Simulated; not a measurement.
# Cl on YbSn3 (100), part 4 of 4

This session takes YbSn3 and sets out to prepare the clean (100) slab, then compare the adsorption sites of Cl.

DFT PBE, scalar-relativistic, plane waves, PAW.

## Step 9: Cl at the bridge (Sn-Yb) site

The input, input.yaml:

```yaml
crystal:
  lattice:
    - [4.7241293991, 0.0, 0.0]
    - [0.0, 4.7241293991, 0.0]
    - [0.0, 0.0, 26.0861940986]
  atoms:
    - { symbol: Sn, position: [0.5, 0.0, 0.3258428564] }
    - { symbol: Sn, position: [0.0, 0.5, 0.3258428564] }
    - { symbol: Yb, position: [0.0, 0.0, 0.4163913164] }
    - { symbol: Sn, position: [0.5, 0.5, 0.4163913164] }
    - { symbol: Sn, position: [0.5, 0.0, 0.5066726357] }
    - { symbol: Sn, position: [0.0, 0.5, 0.5066726357] }
    - { symbol: Yb, position: [0.0, 0.0, 0.5915464722] }
    - { symbol: Sn, position: [0.5, 0.5, 0.5939176969] }
    - { symbol: Cl, position: [0.25, 0.75, 0.6820869404] }
basis:
  ecutwfc: 420
kpoints:
  mp_grid: { grid: [6, 6, 1] }
hamiltonian:
  xc: pbe
scf:
  occupations: { method: gaussian, width: 0.1 }
output:
  forces: true
  eigenvalues: true
  write_density: true
  write_potential: true
  elf: true
  volumetric_format: npy
relax:
  adjacent_minimum: "off"
  f_tol: 0.03
  max_steps: 70
  constraints: [{ sites: [0, 1, 2, 3] }]
efield:
  axis: 3
  dipole_correction: true
  ramp_width: 0.04
```

Run with:

```console
$ dft run input.yaml --threads 4 --pin off --max-ram 10240MiB --backend cpu --events-out ev --progress --plain --runs-dir out
```

Standard output:

```text
[... 131 lines left out ...]
SCF 7 converged in 10 iterations: F = -64818.796802 eV  dr2 = 4.46e-8
relax step   7: F+E_penalty+E_count = -64818.79680175 eV  Δ(F+E_penalty+E_count) = -1.259e-4 eV  max|allowed force component| = 3.913e-3 eV/Å  Δτ_max = 0.0119 Å  (10 SCF iters, accepted)
WARN: The output density's exchange-correlation potential varies sharply where the density is thin. Do not read a vacuum level from v_tot or v_xc, or from such a field of the output density. On a cell that repeats whose density bears no net charge and no dipole along the vacuum's axis use v_es (v_loc + v_h of the components); under efield.dipole_correction with no amplitude use v_es + v_field, which holds any external_charges[].barrier, or the levels of the report's work_function block, which leave it out; under a non-zero efield.amplitude the vacuum is tilted and has no level; on a cell that repeats and bears such a dipole with no correction it is tilted too, and efield.dipole_correction with no amplitude gives each side of its ramp a level where efield: is served; in a cell that repeats whose density bears a net charge (total_charge, or a fill off its count) it is curved and has none; of a slab under crystal.periodic whose density bears no net charge use v_es, which has a level on each side, short of where the two are joined; of another it falls or rises all the way out and has none; of a slab beside external_charges read slab_vacuum_level instead, which it has where they leave it neutral. The grid or the basis barely resolves most such structure, and the values can differ between equally converged runs; as a rule a tighter scf.convergence.dr2_threshold does not remove it. Where the density itself ripples (under the LDA too) a higher basis.ecutwfc lessens it. The files hold the spikes' plane waves up to the density's cutoff. Files: v_tot_of_output_density and the like, and their columns of v_z.tsv (output.write_potential); v_xc_of_output_density and the like, and their columns of v_comp_z.tsv (output.write_potential_components). Measured: with its Gaussian average of σ = 0.25 Å subtracted twice, the exchange-correlation potential is over 0.1 eV at 120 of the grid points where the equally averaged density (valence and model cores) is under 1e-3 e/Å³, and 0.223 eV at the most among them, at an averaged density of 9.8e-4 e/Å³. The input density's (outcome.potential() and, of a run that writes arrays, v_tot and v_xc) is over 0.1 eV, so measured, at 139 points of its own thin density, 0.224 eV at the most. See output.write_potential in the manual, Limitations
SCF converged after 10 iterations
Free energy (F): -64818.796802 eV
Harris-Foulkes:  -64818.796802 eV  (|F-HF|=8.05e-9)
Internal energy: -64818.766410 eV  (E = F + TS)
E sigma→0 (E₀):  -64818.781606 eV
Entropy (-TS):   -0.030391 eV (-3.377 meV/atom)
Fermi energy:    1.463352 eV
Dipole field:    D = -0.063709 V/Å  (p = -0.204970 e·Å, saw-weighted, corrected)
Work function:   Φ+ = 6.0086 eV   Φ− = 4.3466 eV
Levels:          The Fermi level and band energies are counted from a zero that moves with the ramp; work functions are not
--- Per-component energies (eV) ---
  E_band       = -1731.661553
  E_kinetic    = 1989.467290
  E_local      = -146834.615013  (includes V_loc(G=0)·N_el)
  E_nonlocal   = 925.187503
  E_hartree    = 72589.812275
  E_xc         = -2730.854592
  E_vxc        = -1106.691355  (∫ρ·V_xc dr)
  E_paw        = -40175.479908  (= ΣΔE_a)
  E_vpaw       = -1879.226450  (= ΣTr[D̂ρ^β])
  E_aug_tail   = 0.000094  (compensation charges beyond the density's cutoff)
  E_efield     = 0.006529  (sawtooth field / dipole correction)
  E_vefield    = -5.367299  (∫n·V_field dr)
  E_ewald      = 49417.709412
  E_smearing   = -0.030391  (= −TS)
  E_closure    = 0.000000  (closes the sum)
  Σ components = -64818.796802   (vs F -64818.796802, Δ=0.00e0)
--- Forces (eV/Å), atoms counted from 1 ---
  atom   1  Sn    -0.00259778    -0.02573081    -0.01719224
  atom   2  Sn     0.02573081     0.00259778    -0.01719224
  atom   3  Yb    -0.01511345     0.01511345     0.63112386
  atom   4  Sn    -0.01035522     0.01035522    -0.60056242
  atom   5  Sn    -0.00080384    -0.00134676     0.00202018
  atom   6  Sn     0.00134676     0.00080384     0.00202018
  atom   7  Yb     0.00391322    -0.00391322     0.00040189
  atom   8  Sn    -0.00129540     0.00129540     0.00241984
  atom   9  Cl    -0.00078967     0.00078967    -0.00299323
  max |Σ_I F_I| component: 4.58e-5 eV/Å
--- Band table (eV; the first three rows and the last of 13) ---
  k-point 0: bands = ["-50.0164", "-50.0090", "-22.4266", "-22.3992", "-22.3858", "-22.3831", "-22.3826", "-22.3650", "-19.9512", "-19.9219", "-19.9161", "-19.9139", "-19.8711", "-19.8383", "-19.8375", "-19.8301", "-19.8294", "-19.8044", "-19.7940", "-19.7930", "-19.7922", "-19.7870", "-19.7753", "-19.7723", "-19.7678", "-19.7666", "-19.7615", "-19.7404", "-19.7402", "-19.7207", "-19.7207", "-19.7115", "-19.7029", "-19.6973", "-19.6862", "-19.6833", "-19.6670", "-19.6306", "-12.9998", "-8.6837", "-7.7457", "-5.8299", "-4.1989", "-3.2145", "-2.7125", "-1.6839", "-1.4307", "-1.1395", "-1.0591", "-1.0433", "-0.3371", "-0.3156", "-0.2719", "0.7529", "0.8860", "0.9838", "0.9914", "1.0251", "1.0429", "1.0744", "1.1198", "1.1267", "1.1273", "1.1285", "1.1301", "1.1715", "1.1737", "1.1908", "1.3274", "2.0673", "2.1093", "2.2670", "2.9624", "3.2604", "3.4498", "3.7949", "4.1560", "4.3974", "4.7053", "4.9444", "4.9892", "5.0795", "5.1686", "5.2663"]
[... 3 lines left out ...]
--- Relaxed structure (7 steps of the walk, 7 accepted, 0 SCFs on fresh bases) ---
  F+E_penalty+E_count = -64818.79680175 eV   max|allowed force component| = 3.913e-3 eV/Å
  atoms:
    - { symbol: Sn, position: [0.5000000000000001, 0.0, 0.32584285640000005] }
    - { symbol: Sn, position: [0.0, 0.5000000000000001, 0.32584285640000005] }
    - { symbol: Yb, position: [0.0, 0.0, 0.4163913164000001] }
    - { symbol: Sn, position: [0.5000000000000001, 0.5000000000000001, 0.4163913164000001] }
    - { symbol: Sn, position: [0.49182513590937565, 0.00195897643064563, 0.509805941915129] }
    - { symbol: Sn, position: [-0.00195897643064563, 0.5081748640906244, 0.509805941915129] }
    - { symbol: Yb, position: [-0.014832627841080723, 0.014832627841080723, 0.6026712402260408] }
    - { symbol: Sn, position: [0.48912082095376674, 0.5108791790462334, 0.5950680725931013] }
    - { symbol: Cl, position: [0.17230373607803784, 0.8276962639219623, 0.6853687248824404] }
```

It took 2 min on 4 threads of Intel Xeon at 2.80GHz (Skylake/Cascade Lake), shared host; peak memory 1.6 GiB.

The relaxation lowered the energy by 0.300 eV over 7 steps; the largest move was 0.53 Å.

Read from this run: work function 6.01 eV (top face), 4.35 eV (bottom face); dipole along +c -0.205 e·Å per cell.

The maps below are laid out on this run's own conventional cell (a, b, c = 6.681, 6.681, 26.086 Å).

Density in a lattice plane of the grid's cell (edges 6.68 and 26.09 Å, at 0.000 of the third edge), which holds Yb and Sn and Cl.

Ten even steps from ' ' (0.00 e/Å³) to '@' (36.75 e/Å³):
```
            
            
            
            
            
            
            
@@    --    
            
            
            
==    ..    
            
            
            
            
            
            
            
            
```
Columns run along the first of these edges and rows up along the second, over one cell in 6 and 20 even steps from the bottom left corner. Atoms in the plane (fractional): Yb at (0.00, 0.42), Sn at (0.50, 0.42), Yb at (0.99, 0.60), Sn at (0.49, 0.60), Cl at (0.17, 0.69).

ELF in the same plane.

Ten even steps from ' ' (0.00) to '@' (0.81):
```
            
            
            
            
::++::      
@@%%@@      
..@@--++##  
%%..==  ++==
  ::==::--::
::==--..::==
**  ==--==  
@@..==  ==..
..==--::--==
  ----  ----
            
            
            
            
            
            
```
Columns run along the first of these edges and rows up along the second, over one cell in 6 and 20 even steps from the bottom left corner. Atoms in the plane (fractional): Yb at (0.00, 0.42), Sn at (0.50, 0.42), Yb at (0.99, 0.60), Sn at (0.49, 0.60), Cl at (0.17, 0.69).

Both are smooth fields of the valence electrons: close to the nuclei they are not physical.

The highest ELF values outside the cores: 0.89 in the shell around Cl, 0.8 Å from Cl; 0.69 beside Sn, off the lines to its neighbours, 1.6 Å from Sn.

## Step 10: Changing settings: structure, basis.precision f64, scf.algorithm direct_min, eigensolver.kind davidson

The input, input.yaml:

```yaml
crystal:
  lattice:
    - [4.7241293991, 0.0, 0.0]
    - [0.0, 4.7241293991, 0.0]
    - [0.0, 0.0, 26.0861940986]
  atoms:
    - { symbol: Sn, position: [0.5, 0.0, 0.3258428564] }
    - { symbol: Sn, position: [0.0, 0.5, 0.3258428564] }
    - { symbol: Yb, position: [0.0, 0.0, 0.4163913164] }
    - { symbol: Sn, position: [0.5, 0.5, 0.4163913164] }
    - { symbol: Sn, position: [0.4918251359, 0.0019589764, 0.5098059419] }
    - { symbol: Sn, position: [-0.0019589764, 0.5081748641, 0.5098059419] }
    - { symbol: Yb, position: [-0.0148326278, 0.0148326278, 0.6026712402] }
    - { symbol: Sn, position: [0.489120821, 0.510879179, 0.5950680726] }
    - { symbol: Cl, position: [0.1723037361, 0.8276962639, 0.6853687249] }
basis:
  ecutwfc: 420
  precision: f64
kpoints:
  mp_grid: { grid: [6, 6, 1] }
hamiltonian:
  xc: pbe
scf:
  occupations: { method: gaussian, width: 0.1 }
  algorithm: direct_min
  eigensolver: { kind: davidson }
output:
  forces: true
  eigenvalues: true
efield:
  axis: 3
  dipole_correction: true
  ramp_width: 0.04
```

Run with:

```console
$ dft run input.yaml --threads 4 --pin off --max-ram 10240MiB --backend cpu --events-out ev --progress --plain --runs-dir out
```

Standard output, shortened:

```text
Warning: RAYON_NUM_THREADS=4 ignored (pool sized by the plan → 4); use --threads N
[...]
Pseudopotentials: kind: paw
Pseudopotential: Sn, paw, valence charge 14, recommended cutoff 420 eV (normal), Sn.paw
Pseudopotential: Yb, paw, valence charge 24, recommended cutoff 420 eV (normal), Yb.paw
Pseudopotential: Cl, paw, valence charge 7, recommended cutoff 420 eV (normal), Cl.paw
Functional definition: PBE
[...]
Crystal: 9 atoms, lattice volume = 582.176 Å³
[...]
  atom   1  Sn    -0.00259725    -0.02573077    -0.01718801
  atom   2  Sn     0.02573077     0.00259725    -0.01718801
  atom   3  Yb    -0.01511311     0.01511311     0.63111112
  atom   4  Sn    -0.01035390     0.01035390    -0.60056273
  atom   5  Sn    -0.00079784    -0.00134206     0.00202623
  atom   6  Sn     0.00134206     0.00079784     0.00202623
  atom   7  Yb     0.00388639    -0.00388639     0.00035028
  atom   8  Sn    -0.00129007     0.00129007     0.00240689
[...]
--- Band table (eV; the first three rows and the last of 13) ---
[...]
```

Wall time 67 s (4 threads of Intel Xeon at 2.80GHz (Skylake/Cascade Lake), shared host); peak memory 2.2 GiB.

| run | ending | energy change | gap (eV) | force (eV/Å) | cycles | time |
| --- | --- | --- | --- | --- | --- | --- |
| step 9 | converged | 0 | 0.00 | 0.63 | - | 2 min |
| variant | converged | 0.0 meV/atom | 0.00 | 0.63 | 9 | 67 s |

The changed arithmetic precision and solver doesn't alter the result here (within 0.5 meV/atom).

## Step 11: Adsorption of Cl: the sites compared

The adsorption energy counts from the clean slab and the free Cl (-1078.016 eV, from a separate run in a box, with its spin free); negative means bound. Places are fractions of a and b; there is one adsorbate per 22.3 Å². Heights count from the highest slab atom, and bonded means within 1.25 times the sum of covalent radii.

| start | ends at | E_ads (eV) | height (Å) | shortest contact (Å) | Δφ, top (eV) | Δ dipole (e·Å) |
| --- | --- | --- | --- | --- | --- | --- |
| top (Sn) at (0.50, 0.50) | (0.50, 0.50), 1 bonded | -2.74 | 2.51 | Cl–Sn 2.55 | +2.71 | -0.301 |
| hollow (nearest Yb) at (0.00, 0.50) | (0.00, 0.50), 2 bonded | -3.89 | 1.53 | Cl–Yb 2.81 | +1.54 | -0.167 |
| bridge (Sn-Yb) at (0.25, 0.75) | (0.17, 0.83), 1 bonded | -3.76 | 2.16 | Cl–Yb 2.49 | +2.83 | -0.323 |

## Step 12: Results

This closing draws on all 4 parts.

```
                   quantity                                                                      value
  clean slab: work function                                  3.17 eV (top face), 4.13 eV (bottom face)
clean slab: dipole along +c                                                         0.118 e·Å per cell
             Cl: lowest end  E_ads -3.89 eV, from the hollow (nearest Yb) start, 2 bonded, 1.53 Å high
```

What this shows: Cl binds with 3.89 eV at best, a strong chemical bond when counted from the free atom, not from the element's molecule or solid; the ends span 1.15 eV. The surface itself gives way, with a slab atom moving 1.0 Å. It raises the work function by 1.54 eV, as a dipole layer with its negative end outwards does. The slab runs have no spin polarisation, while the free adsorbate has its spin; a moment that survived on the surface would lower E_ads. A start on a symmetric site keeps its symmetry, so an end may be a saddle point and not a minimum. The runs treat Yb without spin-orbit coupling. The final runs have no spin polarisation, so no magnetic state was tried and one may lie lower.

The f states of Yb carry no Hubbard term here. Semilocal functionals then tend to put f levels too near the Fermi level, which can shrink gaps and shift charge.
